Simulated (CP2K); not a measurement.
# PBE/DZVP-MOLOPT-SR-GTH (core potential) run of CH5FOSi (SMILES C[SiH](O)F)

Aim: the energy change on altering one bond length of CH5FOSi at PBE/DZVP-MOLOPT-SR-GTH (core potential), from 2 runs. 

Program for the calculation: CP2K 2026.2.

1 further run of the same task is left out (set aside as unsound or not needed).

## 1. The system as given

CH5FOSi has 9 atoms, charge 0, and is taken as a singlet. SMILES: `C[SiH](O)F`. Geometry: relaxed at PBE0-D4/def2-TZVP. This is one conformer, not always the lowest.

Bond lengths: C1–Si2 1.851 Å, Si2–O3 1.634 Å, Si2–F4 1.601 Å, C1–H5 1.093 Å, C1–H6 1.093 Å, C1–H7 1.093 Å, Si2–H8 1.477 Å, O3–H9 0.958 Å. Some angles: C1–Si2–O3 113.2°, C1–Si2–F4 107.2°, O3–Si2–F4 109.7°, C1–Si2–H8 113.7°, O3–Si2–H8 105.4°, F4–Si2–H8 107.6°, Si2–C1–H5 110.5°, Si2–C1–H6 110.6°, Si2–C1–H7 111.4°, Si2–O3–H9 119.0°.

## 2. The energy at PBE/DZVP-MOLOPT-SR-GTH (core potential)

The input, calc.inp:

```
&GLOBAL
   PROJECT_NAME calc
   RUN_TYPE ENERGY
   PRINT_LEVEL MEDIUM
&END

&FORCE_EVAL
   METHOD QS
   &DFT
      BASIS_SET_FILE_NAME BASIS_MOLOPT
      POTENTIAL_FILE_NAME GTH_POTENTIALS
      ! Quickstep
      &QS
         METHOD GPW
         EPS_DEFAULT 1.0E-10
      &END
      &MGRID
         CUTOFF 400
         REL_CUTOFF 50
         NGRIDS 4
      &END
      ! isolated system
      &POISSON
         PERIODIC NONE
         POISSON_SOLVER MULTIPOLE
      &END
      &SCF
         SCF_GUESS ATOMIC
         EPS_SCF 1.0E-06
         MAX_SCF 40
         &OT
            MINIMIZER DIIS
            PRECONDITIONER FULL_ALL
         &END
         &OUTER_SCF
            EPS_SCF 1.0E-06
            MAX_SCF 8
         &END
      &END
      ! exchange and correlation
      &XC
         &XC_FUNCTIONAL PBE
         &END
      &END
      ! extra output
      &PRINT
         &MOMENTS
            PERIODIC F
            REFERENCE COM
            MAX_MOMENT 1
         &END
         &MO_CUBES
            NLUMO 3
            NHOMO -1
            WRITE_CUBE F
         &END
         &HIRSHFELD OFF
         &END
      &END
   &END
   ! atoms, cell and kinds
   &SUBSYS
      ! box in angstrom
      &CELL
         ABC 10.5 9.6 9.8
         PERIODIC NONE
      &END
      &COORD
         C     -1.059200     0.382700     0.202100
         Si     0.598700    -0.059400    -0.491700
         O      1.699800    -0.426000     0.658800
         F      0.386100    -1.319200    -1.457200
         H     -1.759300     0.624200    -0.601500
         H     -0.982100     1.251700     0.860100
         H     -1.484000    -0.445000     0.776700
         H      1.214000     1.018000    -1.292600
         H      1.474600    -1.073100     1.328200
      &END
      &TOPOLOGY
         &CENTER_COORDINATES
         &END
      &END
      &KIND C
         BASIS_SET DZVP-MOLOPT-SR-GTH-q4
         POTENTIAL GTH-PBE-q4
      &END
      &KIND Si
         BASIS_SET DZVP-MOLOPT-SR-GTH-q4
         POTENTIAL GTH-PBE-q4
      &END
      &KIND O
         BASIS_SET DZVP-MOLOPT-SR-GTH-q6
         POTENTIAL GTH-PBE-q6
      &END
      &KIND F
         BASIS_SET DZVP-MOLOPT-SR-GTH-q7
         POTENTIAL GTH-PBE-q7
      &END
      &KIND H
         BASIS_SET DZVP-MOLOPT-SR-GTH-q1
         POTENTIAL GTH-PBE-q1
      &END
   &END
&END
```

Command:

```
$ OMP_NUM_THREADS=1 cp2k.psmp -i calc.inp -o calc.out
```

Standard output:

```text
CP2K| version string:                                       CP2K version 2026.2
[...]
 GLOBAL| Method name                                                        CP2K
[...]
 GLOBAL| Run type                                                         ENERGY
[...]
 DFT| Spin restricted Kohn-Sham (RKS) calculation                            RKS
 DFT| Multiplicity                                                             1
[...]
 DFT| Charge                                                                   0
[...]
 FUNCTIONAL| PBE:
 QS| Method:                                                                 GPW
[...]
 QS| Density cutoff [a.u.]:                                                200.0
[...]
 QS| Relative density cutoff [a.u.]:                                        25.0
[...]
                             - Atoms:                                          9
[...]
                             - Spherical basis functions:                     77
[...]
 Number of electrons:                                                         26
[...]
     1 OT DIIS     0.15E+00    1.9     0.23525160       -49.0586164950 -4.91E+01
[...]
     2 OT DIIS     0.15E+00    2.1     0.00000051       -52.9629007827 -1.72E-10
  *** SCF run converged in     2 steps ***
[...]
  Overlap energy of the core charge distribution:               0.00000092419335
  Self energy of the core charge distribution:               -136.48400995061488
  Core Hamiltonian energy:                                     39.18340439828711
  Hartree energy:                                              57.36225389057641
  Exchange-correlation energy:                                -13.02455004518528
  Total energy:                                               -52.96290078274328
[...]
                     Mulliken Population Analysis
 #  Atom  Element  Kind  Atomic population                           Net charge
       1     C        1          4.402448                             -0.402448
       2     Si       2          3.365911                              0.634089
       3     O        3          6.361192                             -0.361192
       4     F        4          7.330184                             -0.330184
       5     H        5          0.912359                              0.087641
       6     H        5          0.912919                              0.087081
       7     H        5          0.913267                              0.086733
       8     H        5          0.951143                              0.048857
       9     H        5          0.850578                              0.149422
 # Total charge                             26.000000                  0.000000
[...]
  Dipole moment [Debye]
    X= -0.1316235E+01 Y=  0.3529227E+00 Z=  0.1612480E+01  Total=      2.1111894
[...]
 HOMO - LUMO gap [eV] :    8.086435
 ENERGY| Total FORCE_EVAL ( QS ) energy [hartree]            -52.962900782743276
[...]
```

Run time: 95 s. Hardware: 1 thread of Intel Xeon at 2.70GHz, shared host; peak memory 0.81 GiB.

## 3. The distorted shape, same level

The input, run.inp:

```
&global
   project run
   run_type ENERGY
   print_level MEDIUM
&end global

&force_eval
   method QUICKSTEP
   &dft
      basis_set_file_name BASIS_MOLOPT
      potential_file_name GTH_POTENTIALS
      charge 0
      multiplicity 1
      &qs
         method GPW
         eps_default 1.0E-10
      &end qs
      &mgrid
         cutoff 400
         rel_cutoff 50
         ngrids 4
      &end mgrid
      &poisson
         periodic NONE
         poisson_solver MULTIPOLE
      &end poisson
      &scf
         scf_guess ATOMIC
         eps_scf 1.0E-06
         max_scf 100
         added_mos 5
         &diagonalization
            algorithm STANDARD
         &end diagonalization
         &mixing
            method PULAY_MIXING
            alpha 0.4
            nbuffer 8
         &end mixing
      &end scf
      &xc
         &xc_functional PBE
         &end xc_functional
      &end xc
      &print
         &moments
            periodic F
            reference COM
            max_moment 1
         &end moments
         &mo ON
            energies T
            occupation_numbers T
            ndigits 6
            &each
               qs_scf 0
            &end each
            add_last NUMERIC
         &end mo
         &hirshfeld OFF
         &end hirshfeld
      &end print
   &end dft
   &subsys
      &cell
         abc [angstrom] 10.8 9.6 10.1
         periodic NONE
      &end cell
      &coord
         C      4.205386     5.216450     5.144026
         Si     5.863286     4.774350     4.450226
         O      7.294714     4.297771     5.945874
         F      5.650686     3.514550     3.484726
         H      3.505286     5.457950     4.340426
         H      4.282486     6.085450     5.802026
         H      3.780586     4.388750     5.718626
         H      6.478586     5.851750     3.649326
         H      7.069514     3.650671     6.615274
      &end coord
      &kind C
         basis_set DZVP-MOLOPT-SR-GTH-q4
         potential GTH-PBE-q4
      &end kind
      &kind Si
         basis_set DZVP-MOLOPT-SR-GTH-q4
         potential GTH-PBE-q4
      &end kind
      &kind O
         basis_set DZVP-MOLOPT-SR-GTH-q6
         potential GTH-PBE-q6
      &end kind
      &kind F
         basis_set DZVP-MOLOPT-SR-GTH-q7
         potential GTH-PBE-q7
      &end kind
      &kind H
         basis_set DZVP-MOLOPT-SR-GTH-q1
         potential GTH-PBE-q1
      &end kind
   &end subsys
&end force_eval
```

Command:

```
$ OMP_NUM_THREADS=1 cp2k.psmp -i run.inp -o run.out
```

Standard output:

```text
CP2K| version string:                                       CP2K version 2026.2
[...]
 GLOBAL| Method name                                                        CP2K
[...]
 GLOBAL| Run type                                                         ENERGY
[...]
 DFT| Spin restricted Kohn-Sham (RKS) calculation                            RKS
 DFT| Multiplicity                                                             1
[...]
 DFT| Charge                                                                   0
[...]
 FUNCTIONAL| PBE:
 QS| Method:                                                                 GPW
[...]
 QS| Density cutoff [a.u.]:                                                200.0
[...]
 QS| Relative density cutoff [a.u.]:                                        25.0
[...]
                             - Atoms:                                          9
[...]
                             - Spherical basis functions:                     77
[...]
 Number of electrons:                                                         26
[...]
     1 NoMix/Diag. 0.40E+00    2.1     1.22713711       -52.0608262091 -5.21E+01
[...]
    17 Pulay/Diag. 0.40E+00    2.4     0.00000073       -52.9058028911  6.50E-06
  *** SCF run converged in    17 steps ***
[...]
  Overlap energy of the core charge distribution:               0.00000091755662
  Self energy of the core charge distribution:               -136.48400995061488
  Core Hamiltonian energy:                                     38.72508856036045
  Hartree energy:                                              57.74416416770600
  Exchange-correlation energy:                                -12.89104658612986
  Total energy:                                               -52.90580289112167
[...]
                     Mulliken Population Analysis
 #  Atom  Element  Kind  Atomic population                           Net charge
       1     C        1          4.380138                             -0.380138
       2     Si       2          3.282440                              0.717560
       3     O        3          6.496541                             -0.496541
       4     F        4          7.301439                             -0.301439
       5     H        5          0.905586                              0.094414
       6     H        5          0.906740                              0.093260
       7     H        5          0.905059                              0.094941
       8     H        5          0.941879                              0.058121
       9     H        5          0.880179                              0.119821
 # Total charge                             26.000000                 -0.000000
[...]
  Dipole moment [Debye]
    X= -0.2698376E+01 Y=  0.1025436E+01 Z=  0.1811786E+00  Total=      2.8923304
 ENERGY| Total FORCE_EVAL ( QS ) energy [hartree]            -52.905802891121674
[...]
```

Wall time 45 s (1 thread of Intel Xeon at 2.70GHz, shared host); peak memory 1.4 GiB.

## 4. Summary of results

At PBE/DZVP-MOLOPT-SR-GTH (core potential):

| quantity | value |
| --- | --- |
| first shape: total energy | -52.96290 Eh |
| first shape: dipole moment | 2.11 D |
| first shape: HOMO energy | -7.45 eV |
| first shape: LUMO energy | 0.63 eV |
| first shape: HOMO–LUMO gap | 8.09 eV |
| distorted shape: total energy | -52.90580 Eh |
| distorted shape: dipole moment | 2.89 D |
| distorted shape: HOMO energy | -6.28 eV |
| distorted shape: LUMO energy | -1.34 eV |
| distorted shape: HOMO–LUMO gap | 4.94 eV |
| energy change with the Si2–O3 bond stretched from 1.634 to 2.124 Å | 1.554 eV |

What this shows: With the Si2–O3 bond stretched from 1.634 to 2.124 Å the energy rises by 1.55 eV (36 kcal/mol). The first shape isn't relaxed at this level, so the change isn't measured from a minimum.
